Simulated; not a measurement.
# Pb2O: a trial structure relaxed, part 2 of 4

Where does Pb2O go from the start given, anti-quartz type (P3_121, No. 152)?

DFT PBE, scalar-relativistic, plane waves, PAW.

## (3) Coarse relaxation

input.yaml

```yaml
crystal:
  lattice:
    - [6.4950476644, 0.0, 0.0]
    - [-3.2475238322, 5.6248762761, 0.0]
    - [0.0, 0.0, 7.1454796084]
  atoms:
    - { symbol: Pb, position: [0.415, 0.272, 0.213] }
    - { symbol: Pb, position: [0.728, 0.143, 0.5463333333] }
    - { symbol: Pb, position: [0.857, 0.585, 0.8796666667] }
    - { symbol: Pb, position: [0.272, 0.415, 0.787] }
    - { symbol: Pb, position: [0.143, 0.728, 0.4536666667] }
    - { symbol: Pb, position: [0.585, 0.857, 0.1203333333] }
    - { symbol: O, position: [0.465, 0.0, 0.3333333333] }
    - { symbol: O, position: [0.0, 0.465, 0.6666666667] }
    - { symbol: O, position: [0.535, 0.535, 0.0] }
basis:
  ecutwfc: 420
kpoints:
  mp_grid: { grid: [3, 3, 4] }
hamiltonian:
  xc: pbe
scf:
  occupations: { method: gaussian, width: 0.1 }
  lower_state_search: "off"
output:
  forces: true
  stress: true
  eigenvalues: true
relax:
  adjacent_minimum: "off"
  f_tol: 0.04
  max_steps: 70
  cell: { stress_tol: 0.4 }
```

Command:

```
dft run input.yaml --threads 1 --pin off --max-ram 2560MiB --backend cpu --events-out ev --progress --plain --runs-dir out
```

Log:

```text
Warning: RAYON_NUM_THREADS=1 ignored (pool sized by the plan → 1); use --threads N
Engine: dft, aarch64-unknown-linux-gnu
Pseudopotentials: kind: paw
Pseudopotential: Pb, paw, valence charge 14, recommended cutoff 420 eV (normal), Pb.paw
Pseudopotential: O, paw, valence charge 6, recommended cutoff 420 eV (normal), O.paw
Functional definition: PBE
  parameter kappa = 0.804
  parameter beta = 0.06672455060314922
  exchange = pbe_x(kappa = kappa, mu = beta*pi^2/3)
  correlation = pbe_c(beta = beta)
Crystal: 9 atoms, lattice volume = 261.052 Å³
Basis set: ecut = 420 eV, 5051 PW (Γ), exchange–correlation on 90×90×96 points (8 copies of the dense FFT grid, shifted against one another)
Bands: 62, of which v1, the nominal top of the filled ones, is band 51 counted from 1 (50 counted from 0)
Symmetry: 6 space group operations
Space group: P3121 (ITA 152), of the structure as read, at distance tolerance 6.4e-5 Å
k-points: 10 of 36 (time reversal used)
Non-local potential: Pb, projectors of the file, l = 0: 2, l = 1: 2, l = 2: 2, l = 3: 2
Non-local potential: O, projectors of the file, l = 0: 2, l = 1: 2, l = 2: 1
PAW form: soft (Blöchl's): semilocal exchange-correlation on the pseudo side does not see the compensation charge
PAW one-centre angular grid: Pb, 590 points (default); XC on 64 Gauss nodes
PAW one-centre angular grid: O, 110 points (default); XC on 64 Gauss nodes
Initial density: superposition of atomic densities (neutral atoms: chi_scale 0, normalization atom), corrected by the library's trained network
Initial wavefunctions: pseudopotential atomic-orbital guess
Functional: x = pbe(κ = 0.804, μ = 0.2195149727645171), c = pbe(β = 0.06672455060314922)
SCF iter   1: F=—  HF=-73130.235099 eV  |F-HF|=—  |Δ(HF+E_count)|=         —  Δρ=1.02e-2  dr2=5.06e-1  ethr=1.77e-3  ⟨swp⟩=9.4  Hψ=3163  notcnv=0
preconditioner: auto → LDOS  [metal: Δε(μ)=0.065 eV  Ē_g=15.188 eV  σ=0.100 eV  W_gap=0.33  n_scr=58 (ndim 8)  ℏωp=23.2 eV  f_vac=0.016  D(μ)=6.13/eV (n_scr^D=28)  β→1.0]
SCF iter   2: F=—  HF=-73130.141918 eV  |F-HF|=—  |Δ(HF+E_count)|=   9.32e-2  Δρ=3.45e-3  dr2=3.66e-2  ethr=4.96e-4  ⟨swp⟩=3.6  Hψ=1298  notcnv=0  defer=25
SCF iter   3: F=—  HF=-73130.142143 eV  |F-HF|=—  |Δ(HF+E_count)|=   2.25e-4  Δρ=2.62e-3  dr2=2.89e-2  ethr=3.59e-5  ⟨swp⟩=2.0  Hψ=1190  notcnv=0  defer=25
SCF iter   4: F=—  HF=-73130.134038 eV  |F-HF|=—  |Δ(HF+E_count)|=   8.11e-3  Δρ=4.49e-4  dr2=6.49e-4  ethr=2.84e-5  ⟨swp⟩=2.0  Hψ=1076  notcnv=0  defer=25
SCF iter   5: F=—  HF=-73130.134128 eV  |F-HF|=—  |Δ(HF+E_count)|=   9.09e-5  Δρ=1.63e-4  dr2=9.15e-5  ethr=6.36e-7  ⟨swp⟩=2.2  Hψ=1081  notcnv=0  defer=25
SCF iter   6: F=—  HF=-73130.134108 eV  |F-HF|=—  |Δ(HF+E_count)|=   2.09e-5  Δρ=3.80e-5  dr2=4.89e-6  ethr=8.97e-8  ⟨swp⟩=2.0  Hψ=1103  notcnv=0  defer=25
SCF iter   7: F=—  HF=-73130.134111 eV  |F-HF|=—  |Δ(HF+E_count)|=   3.92e-6  Δρ=1.47e-5  dr2=6.93e-7  ethr=4.79e-9  ⟨swp⟩=3.0  Hψ=1175  notcnv=0  defer=25
SCF iter   8: F=-73130.134111 eV  HF=-73130.134111 eV  |F-HF|=5.08e-9  |Δ(HF+E_count)|=   3.92e-8  Δρ=3.95e-6  dr2=5.58e-8  ethr=9.80e-11  ⟨swp⟩=13.7  Hψ=3303  notcnv=0
SCF 1 converged in 8 iterations: F = -73130.134111 eV  dr2 = 5.58e-8
relax step   1: F+E_penalty+E_count = -73130.13411141 eV  Δ(F+E_penalty+E_count) = +0.000e0 eV  max|allowed force component| = 2.696e0 eV/Å  Δτ_max = 0.0000 Å  P = +17.614 GPa  Ω = 261.052 Å³  (8 SCF iters, dr2 threshold 1.00e-7 eV, accepted)
Crystal: 9 atoms, lattice volume = 291.098 Å³
Basis set: ecut = 420 eV, 5701 PW (Γ), exchange–correlation on 90×90×96 points (8 copies of the dense FFT grid, shifted against one another)
Initial density: handed on by an earlier stage of this run
Initial wavefunctions: those handed on with the density
iter 1 solved again at ethr=8.87e-4 eV; its pass at ethr=3.10e-3 eV (dr2=9.04e-1 eV) is discarded
SCF iter   1: F=—  HF=-73134.779338 eV  |F-HF|=—  |Δ(HF+E_count)|=         —  Δρ=1.90e-2  dr2=9.15e-1  ethr=8.87e-4  ⟨swp⟩=1.0  Hψ=3838  notcnv=0
preconditioner: auto → LDOS  [insulator: Δε(μ)=0.100 eV  Ē_g=14.802 eV  σ=0.100 eV  W_gap=0.51  n_scr=58 (ndim 8)  ℏωp=22.0 eV  f_vac=0.013  D(μ)=4.69/eV (n_scr^D=22)  ε∞_Penn≈3.2  β→1.0]
SCF iter   2: F=—  HF=-73134.682176 eV  |F-HF|=—  |Δ(HF+E_count)|=   9.72e-2  Δρ=7.73e-3  dr2=1.52e-1  ethr=8.87e-4  ⟨swp⟩=2.9  Hψ=1266  notcnv=0
SCF iter   3: F=—  HF=-73134.647788 eV  |F-HF|=—  |Δ(HF+E_count)|=   3.44e-2  Δρ=1.80e-3  dr2=1.54e-2  ethr=1.49e-4  ⟨swp⟩=2.0  Hψ=1290  notcnv=0  defer=22
SCF iter   4: F=—  HF=-73134.645049 eV  |F-HF|=—  |Δ(HF+E_count)|=   2.74e-3  Δρ=5.13e-4  dr2=8.54e-4  ethr=1.51e-5  ⟨swp⟩=2.0  Hψ=1078  notcnv=0  defer=22
SCF iter   5: F=—  HF=-73134.645439 eV  |F-HF|=—  |Δ(HF+E_count)|=   3.89e-4  Δρ=1.07e-4  dr2=6.65e-5  ethr=8.38e-7  ⟨swp⟩=2.8  Hψ=1088  notcnv=0  defer=22
SCF iter   6: F=—  HF=-73134.645470 eV  |F-HF|=—  |Δ(HF+E_count)|=   3.14e-5  Δρ=4.91e-5  dr2=8.20e-6  ethr=6.52e-8  ⟨swp⟩=2.0  Hψ=1017  notcnv=0  defer=22
SCF iter   7: F=-73134.645470 eV  HF=-73134.645470 eV  |F-HF|=2.64e-7  |Δ(HF+E_count)|=   3.94e-7  Δρ=1.21e-5  dr2=8.27e-7  ethr=8.82e-10  ⟨swp⟩=9.7  Hψ=3624  notcnv=0
SCF 2 converged in 7 iterations: F = -73134.645470 eV  dr2 = 8.27e-7
relax step   2: F+E_penalty+E_count = -73134.64546950 eV  Δ(F+E_penalty+E_count) = -4.511e0 eV  max|allowed force component| = 1.347e0 eV/Å  Δτ_max = 0.1949 Å  P = +3.514 GPa  Ω = 291.098 Å³  energy of the carried Pulay correction = -2.509e-2 eV  (7 SCF iters, dr2 threshold 9.00e-7 eV, accepted)
Crystal: 9 atoms, lattice volume = 287.446 Å³
Basis set: ecut = 420 eV, 5665 PW (Γ), exchange–correlation on 90×90×96 points (8 copies of the dense FFT grid, shifted against one another)
iter 1 solved again at ethr=4.07e-4 eV; its pass at ethr=3.10e-3 eV (dr2=4.16e-1 eV) is discarded
SCF iter   1: F=—  HF=-73136.050283 eV  |F-HF|=—  |Δ(HF+E_count)|=         —  Δρ=1.09e-2  dr2=4.25e-1  ethr=4.07e-4  ⟨swp⟩=1.0  Hψ=3265  notcnv=0
preconditioner: auto → LDOS  [insulator: Δε(μ)=0.164 eV  Ē_g=14.775 eV  σ=0.100 eV  W_gap=0.73  n_scr=58 (ndim 8)  ℏωp=22.1 eV  f_vac=0.012  D(μ)=1.58/eV (n_scr^D=2)  ε∞_Penn≈3.2  β→1.0]
SCF iter   2: F=—  HF=-73136.161397 eV  |F-HF|=—  |Δ(HF+E_count)|=   1.11e-1  Δρ=1.37e-2  dr2=8.52e-1  ethr=4.07e-4  ⟨swp⟩=3.1  Hψ=1354  notcnv=0
SCF iter   3: F=—  HF=-73135.986223 eV  |F-HF|=—  |Δ(HF+E_count)|=   1.75e-1  Δρ=2.34e-3  dr2=2.44e-2  ethr=4.07e-4  ⟨swp⟩=3.1  Hψ=1315  notcnv=0  defer=26
SCF iter   4: F=—  HF=-73135.982878 eV  |F-HF|=—  |Δ(HF+E_count)|=   3.34e-3  Δρ=3.13e-4  dr2=3.18e-4  ethr=2.40e-5  ⟨swp⟩=3.0  Hψ=1104  notcnv=0  defer=26
SCF iter   5: F=—  HF=-73135.983019 eV  |F-HF|=—  |Δ(HF+E_count)|=   1.40e-4  Δρ=1.03e-4  dr2=5.02e-5  ethr=3.12e-7  ⟨swp⟩=2.0  Hψ=1093  notcnv=0  defer=26
SCF iter   6: F=—  HF=-73135.983023 eV  |F-HF|=—  |Δ(HF+E_count)|=   4.17e-6  Δρ=4.07e-5  dr2=5.75e-6  ethr=4.92e-8  ⟨swp⟩=2.0  Hψ=1080  notcnv=0  defer=26
SCF iter   7: F=-73135.983023 eV  HF=-73135.983023 eV  |F-HF|=4.87e-8  |Δ(HF+E_count)|=   1.89e-7  Δρ=1.01e-5  dr2=3.98e-7  ethr=8.82e-10  ⟨swp⟩=12.0  Hψ=3151  notcnv=0
SCF 3 converged in 7 iterations: F = -73135.983023 eV  dr2 = 3.98e-7
relax step   3: F+E_penalty+E_count = -73135.98302309 eV  Δ(F+E_penalty+E_count) = -1.338e0 eV  max|allowed force component| = 7.739e-1 eV/Å  Δτ_max = 0.1946 Å  P = -0.085 GPa  Ω = 287.446 Å³  energy of the carried Pulay correction = -2.219e-2 eV  (7 SCF iters, dr2 threshold 9.00e-7 eV, accepted)
[... from here on, the SCF cycles and remarks between the steps are left out ...]
relax step   4: F+E_penalty+E_count = -73136.68562956 eV  Δ(F+E_penalty+E_count) = -7.026e-1 eV  max|allowed force component| = 5.050e-1 eV/Å  Δτ_max = 0.2000 Å  P = +0.199 GPa  Ω = 265.013 Å³  energy of the carried Pulay correction = -3.472e-3 eV  (8 SCF iters, dr2 threshold 9.00e-7 eV, accepted)
relax step   5: F+E_penalty+E_count = -73137.13867660 eV  Δ(F+E_penalty+E_count) = -4.530e-1 eV  max|allowed force component| = 4.438e-1 eV/Å  Δτ_max = 0.2000 Å  P = +0.158 GPa  Ω = 244.312 Å³  energy of the carried Pulay correction = +1.527e-2 eV  (7 SCF iters, dr2 threshold 9.00e-7 eV, accepted)
relax step   6: F+E_penalty+E_count = -73137.45750787 eV  Δ(F+E_penalty+E_count) = -3.188e-1 eV  max|allowed force component| = 8.488e-2 eV/Å  Δτ_max = 0.1944 Å  P = +0.391 GPa  Ω = 225.351 Å³  energy of the carried Pulay correction = +3.385e-2 eV  (7 SCF iters, dr2 threshold 9.00e-7 eV, accepted)
relax step   7: F+E_penalty+E_count = -73137.42756685 eV  Δ(F+E_penalty+E_count) = +2.994e-2 eV  max|allowed force component| = 1.887e-1 eV/Å  Δτ_max = 0.1966 Å  P = +0.921 GPa  Ω = 213.248 Å³  energy of the carried Pulay correction = +4.649e-2 eV  (6 SCF iters, dr2 threshold 9.00e-7 eV, rejected (line search))
relax step   8: F+E_penalty+E_count = -73137.51876470 eV  Δ(F+E_penalty+E_count) = -6.126e-2 eV  max|allowed force component| = 3.316e-2 eV/Å  Δτ_max = 0.0806 Å  P = +0.297 GPa  Ω = 219.977 Å³  energy of the carried Pulay correction = +3.938e-2 eV  (8 SCF iters, accepted)
relax step   9: F+E_penalty+E_count = -73137.51544252 eV  Δ(F+E_penalty+E_count) = +3.322e-3 eV  max|allowed force component| = 4.729e-2 eV/Å  Δτ_max = 0.0272 Å  P = -0.688 GPa  Ω = 224.942 Å³  energy of the carried Pulay correction = +3.427e-2 eV  (6 SCF iters, dr2 threshold 9.00e-7 eV, accepted)
relax step  10: F+E_penalty+E_count = -73137.52622029 eV  Δ(F+E_penalty+E_count) = -1.078e-2 eV  max|allowed force component| = 2.560e-2 eV/Å  Δτ_max = 0.0155 Å  P = -0.112 GPa  Ω = 222.118 Å³  energy of the carried Pulay correction = +3.716e-2 eV  (6 SCF iters, dr2 threshold 9.00e-7 eV, accepted)
Basis set: ecut = 420 eV, 4345 PW (Γ), exchange–correlation on 80×80×100 points (8 copies of the dense FFT grid, shifted against one another)
Initial wavefunctions: pseudopotential atomic-orbital guess (no wavefunctions were taken with the density)
iter 1 solved again at ethr=1.28e-7 eV; its pass at ethr=3.10e-3 eV (dr2=1.30e-4 eV) is discarded
SCF iter   1: F=—  HF=-73137.511939 eV  |F-HF|=—  |Δ(HF+E_count)|=         —  Δρ=3.81e-4  dr2=4.79e-5  ethr=1.28e-7  ⟨swp⟩=3.2  Hψ=4427  notcnv=0
preconditioner: auto → Resta (q_TF=auto, 2.396 Å⁻¹)  ε∞=3.7  [insulator: Δε(μ)=0.157 eV  Ē_g=15.208 eV  σ=0.100 eV  W_gap=0.72  n_scr=52 (ndim 8)  ℏωp=25.2 eV  f_vac=0.000  D(μ)=2.37/eV (n_scr^D=8)  ε∞_Penn≈3.7]
SCF iter   2: F=—  HF=-73137.512009 eV  |F-HF|=—  |Δ(HF+E_count)|=   6.99e-5  Δρ=1.85e-4  dr2=9.05e-6  ethr=4.69e-8  ⟨swp⟩=2.0  Hψ=1113  notcnv=0
SCF iter   3: F=—  HF=-73137.511991 eV  |F-HF|=—  |Δ(HF+E_count)|=   1.74e-5  Δρ=2.58e-5  dr2=2.65e-7  ethr=8.87e-9  ⟨swp⟩=2.0  Hψ=1130  notcnv=0
iter 4 did not close the SCF: its close was put off for the readings that it lacked (scf_convergence_deferred on its scf_iter line)
SCF iter   4: F=-73137.511992 eV  HF=-73137.511992 eV  |F-HF|=5.38e-10  |Δ(HF+E_count)|=   7.16e-7  Δρ=1.10e-6  dr2=1.58e-9  ethr=2.60e-10  ⟨swp⟩=2.0  Hψ=1132  notcnv=0
iter 5 did not close the SCF: its close was put off for the readings that it lacked (scf_convergence_deferred on its scf_iter line)
SCF iter   5: F=-73137.511992 eV  HF=-73137.511992 eV  |F-HF|=4.37e-11  |Δ(HF+E_count)|=  8.29e-10  Δρ=2.71e-7  dr2=2.20e-10  ethr=1.54e-12  ⟨swp⟩=2.0  Hψ=1094  notcnv=0
SCF iter   6: F=-73137.511992 eV  HF=-73137.511992 eV  |F-HF|=1.46e-11  |Δ(HF+E_count)|=  4.37e-11  Δρ=4.78e-8  dr2=4.98e-12  ethr=1.00e-12  ⟨swp⟩=3.1  Hψ=1719  notcnv=0
SCF 11 converged in 6 iterations: F = -73137.511992 eV  dr2 = 4.98e-12
relax step  11: F+E_penalty+E_count = -73137.51199212 eV  Δ(F+E_penalty+E_count) = +1.423e-2 eV  max|allowed force component| = 2.557e-2 eV/Å  Δτ_max = 0.0000 Å  P = -0.226 GPa  Ω = 222.118 Å³  stress off target by 2.32e-1 GPa  SCF on the basis re-selected at this cell (its energy is not comparable with the rows above)  (6 SCF iters)
basis re-selected at this cell: Δ(F+E_penalty+E_count) = +1.423e-2 eV, ΔP = -0.114 GPa vs the last step (what re-selecting the basis moved, of the pressure what is left beyond the Pulay correction that the steps carried, after the strain that the cell walked since its last selection, with what the two solves' SCF thresholds leave and, on support functions, any second-order correction that the steps lacked; it is no measure of the basis error at this ecutwfc). The dense FFT grid was sized anew with the basis: this SCF ran on 40×40×50 points, the steps before it on 45×45×48, so part of this shift can come from that change (see relax.cell in the input reference). This SCF's stress stands 2.32e-1 GPa from its target on what of the cell is left free (relax.cell.stress_tol is 4.00e-1 GPa) and its largest allowed force component is 2.56e-2 eV/Å (relax.f_tol is 4.00e-2 eV/Å): within both
SCF converged after 6 iterations
Free energy (F): -73137.511992 eV
Harris-Foulkes:  -73137.511992 eV  (|F-HF|=1.46e-11)
Internal energy: -73137.500124 eV  (E = F + TS)
E sigma→0 (E₀):  -73137.506058 eV
Entropy (-TS):   -0.011868 eV (-1.319 meV/atom)
Fermi energy:    9.433188 eV
--- Per-component energies (eV) ---
  E_band       = -336.141506
  E_kinetic    = 2246.633934
  E_local      = -7616.259375  (includes V_loc(G=0)·N_el)
  E_nonlocal   = 2244.672754
  E_hartree    = 2985.833889
  E_xc         = -1542.773836
  E_vxc        = -1072.655818  (∫ρ·V_xc dr)
  E_paw        = -62904.301076  (= ΣΔE_a)
  E_vpaw       = -2110.208000  (= ΣTr[D̂ρ^β])
  E_aug_tail   = 0.007303  (compensation charges beyond the density's cutoff)
  E_ewald      = -8551.313719
  E_smearing   = -0.011868  (= −TS)
  E_closure    = 0.000000  (closes the sum)
  Σ components = -73137.511992   (vs F -73137.511992, Δ=0.00e0)
--- Forces (eV/Å), atoms counted from 1 ---
  atom   1  Pb     0.02080846     0.00935435     0.01434573
  atom   2  Pb    -0.01850533     0.01334348     0.01434573
  atom   3  Pb    -0.00230313    -0.02269783     0.01434573
  atom   4  Pb    -0.00230313     0.02269783    -0.01434573
  atom   5  Pb     0.02080846    -0.00935435    -0.01434573
  atom   6  Pb    -0.01850533    -0.01334348    -0.01434573
  atom   7  O      0.02557218     0.00000000     0.00000000
  atom   8  O     -0.01278609     0.02214615     0.00000000
  atom   9  O     -0.01278609    -0.02214615    -0.00000000
  max |Σ_I F_I| component: 4.86e-17 eV/Å
--- Stress (GPa, compression-positive) ---
       -0.223299      -0.000000       0.000000
        0.000000      -0.223299       0.000000
       -0.000000       0.000000      -0.232455
  P = ⅓ Tr σ = -0.2264 GPa (-2.264 kbar)
--- Band table (eV; the first three rows and the last of 10) ---
  k-point 0: bands = ["-9.2555", "-9.2555", "-9.2198", "-7.6980", "-7.6980", "-7.6934", "-7.6934", "-7.6901", "-7.6736", "-7.6736", "-7.6699", "-7.6269", "-7.6269", "-7.6185", "-7.5901", "-7.5763", "-7.5604", "-7.5604", "-7.5558", "-7.5506", "-7.5441", "-7.5441", "-7.5221", "-7.5221", "-7.5075", "-7.5075", "-7.4703", "-7.4632", "-7.4613", "-7.4613", "-7.2387", "-6.8640", "-6.8640", "-0.1039", "0.9007", "0.9007", "1.2996", "1.2996", "2.8736", "4.6026", "4.8882", "5.3230", "5.3230", "5.9997", "5.9997", "6.1935", "6.7376", "6.7376", "7.7834", "9.0768", "9.0768", "9.4950", "9.4950", "11.1673", "11.1673", "11.7529", "11.7686", "12.5939", "12.5939", "12.7831", "12.8897", "13.5101"]
  k-point 1: bands = ["-9.2745", "-9.2322", "-9.2172", "-7.7007", "-7.6964", "-7.6885", "-7.6877", "-7.6790", "-7.6680", "-7.6585", "-7.6487", "-7.6416", "-7.6267", "-7.6076", "-7.5957", "-7.5778", "-7.5683", "-7.5676", "-7.5546", "-7.5478", "-7.5459", "-7.5406", "-7.5355", "-7.5252", "-7.5127", "-7.5082", "-7.4899", "-7.4714", "-7.4667", "-7.4641", "-7.2028", "-6.9928", "-6.7634", "-0.0417", "0.4979", "1.1422", "1.2537", "1.5521", "2.5566", "4.8007", "4.9818", "5.2963", "5.3669", "5.6733", "6.1217", "6.3624", "6.6604", "6.7839", "8.1474", "8.7767", "9.2910", "9.5384", "10.1106", "10.7837", "10.9641", "11.3485", "11.6451", "12.0614", "12.4726", "12.7923", "13.3223", "14.0986"]
  k-point 2: bands = ["-9.2813", "-9.2178", "-9.2178", "-7.6994", "-7.6994", "-7.6991", "-7.6872", "-7.6537", "-7.6471", "-7.6471", "-7.6266", "-7.6266", "-7.6116", "-7.6085", "-7.5981", "-7.5981", "-7.5834", "-7.5834", "-7.5493", "-7.5473", "-7.5473", "-7.5400", "-7.5400", "-7.5350", "-7.5256", "-7.5256", "-7.5009", "-7.4718", "-7.4695", "-7.4695", "-7.1136", "-7.1136", "-6.7252", "0.1566", "0.1566", "1.2006", "1.2615", "2.0010", "2.0010", "5.1516", "5.1516", "5.2519", "5.2519", "5.3485", "6.3793", "6.4162", "6.6666", "6.6666", "8.5130", "8.9178", "8.9178", "10.2413", "10.2413", "10.3130", "11.1604", "11.1604", "11.4586", "12.0095", "12.3359", "12.3359", "13.6265", "13.6265"]
  k-point 9: bands = ["-9.2315", "-9.2315", "-9.2052", "-7.7079", "-7.7079", "-7.6960", "-7.6852", "-7.6852", "-7.6408", "-7.6396", "-7.6289", "-7.6289", "-7.6211", "-7.5972", "-7.5972", "-7.5857", "-7.5737", "-7.5737", "-7.5613", "-7.5613", "-7.5600", "-7.5568", "-7.5372", "-7.5372", "-7.5117", "-7.5106", "-7.5023", "-7.5023", "-7.4674", "-7.4674", "-7.0503", "-6.9327", "-6.9327", "0.1523", "0.1523", "0.5529", "1.4512", "1.4512", "2.1703", "5.3182", "5.3182", "5.4729", "5.7149", "5.8984", "5.8984", "6.0940", "6.8197", "6.8197", "8.8615", "8.8615", "9.1393", "9.5012", "10.3609", "10.3609", "11.5916", "11.9315", "11.9315", "12.3366", "12.3827", "12.3827", "14.0016", "14.1923"]
--- Relaxed structure (10 steps of the walk, 9 accepted, 1 SCFs on fresh bases) ---
  F+E_penalty+E_count = -73137.51199212 eV   max|allowed force component| = 2.557e-2 eV/Å   (the final SCF, on the basis selected at the relaxed cell)
  cell:  # Å, volume = 222.1182 Å³
    - [5.943104520573218, -1.3048362159793844e-34, -2.8706396751546403e-33]
    - [-2.971552260286609, 5.146879492162544, -9.56943379781482e-18]
    - [-5.4549231984857366e-33, -1.2156390773675393e-17, 7.2615076519999535]
  atoms:
    - { symbol: Pb, position: [0.304268103450607, 0.3206718190396347, 0.25358269651283144] }
    - { symbol: Pb, position: [0.6793281809603653, -0.01640371558902772, 0.5869160298461649] }
    - { symbol: Pb, position: [1.016403715589028, 0.695731896549393, 0.9202493631794981] }
    - { symbol: Pb, position: [0.3206718190396348, 0.30426810345060706, 0.7464173034871685] }
    - { symbol: Pb, position: [-0.016403715589027645, 0.6793281809603654, 0.4130839701538352] }
    - { symbol: Pb, position: [0.695731896549393, 1.016403715589028, 0.07975063682050189] }
    - { symbol: O, position: [0.4161762640220904, 9.423396523167385e-19, 0.3333333333333333] }
    - { symbol: O, position: [-2.696827716341875e-17, 0.41617626402209035, 0.6666666666666667] }
    - { symbol: O, position: [0.5838237359779099, 0.5838237359779099, 1.6076890692107867e-18] }
```

Run time: 2.9 min. Hardware: 1 thread of Arm Neoverse V2, shared host; peak memory 0.48 GiB.

Relaxation path:

| step | E - E(step 1) (eV/cell) | largest force component (eV/Å) | pressure (GPa) | volume (Å³) |
| --- | --- | --- | --- | --- |
| 1 | 0.0000 | 2.6963 | 17.61 | 261.05 |
| 2 | -4.5114 | 1.3471 | 3.51 | 291.10 |
| 3 | -5.8489 | 0.7739 | -0.08 | 287.45 |
| 4 | -6.5515 | 0.5050 | 0.20 | 265.01 |
| 5 | -7.0046 | 0.4438 | 0.16 | 244.31 |
| 6 | -7.3234 | 0.0849 | 0.39 | 225.35 |
| 7 | -7.2935 | 0.1887 | 0.92 | 213.25 |
| 8 | -7.3847 | 0.0332 | 0.30 | 219.98 |
| 9 | -7.3813 | 0.0473 | -0.69 | 224.94 |
| 10 | -7.3921 | 0.0256 | -0.11 | 222.12 |
| 11 | -7.3779 | 0.0256 | -0.23 | 222.12 |

Step 1 is the start. Step 11 repeats the geometry before it on a plane-wave basis chosen anew for that cell, so its energy need not be comparable with the rows above. Step 7 was tried and not accepted. The walk judges its steps with a correction for the finite basis (Pulay term) that this column leaves out, so accepted steps can climb here and lower ones be refused.

|  | before | after | change |
| --- | --- | --- | --- |
| a (Å) | 6.495 | 5.943 | -8.5 % |
| b (Å) | 6.495 | 5.943 | -8.5 % |
| c (Å) | 7.145 | 7.262 | +1.6 % |
| volume (Å³/atom) | 29.01 | 24.68 | -14.9 % |
| shortest distance (Å) | 2.124 | 2.383 | +12.2 % |
| space group (0.01 Å) | P3_121 | P3_121 | same |

Forces and stress were held to the start's 6 operations: a distortion of lower symmetry was not tested.

(Continued in part 3 of 4.)
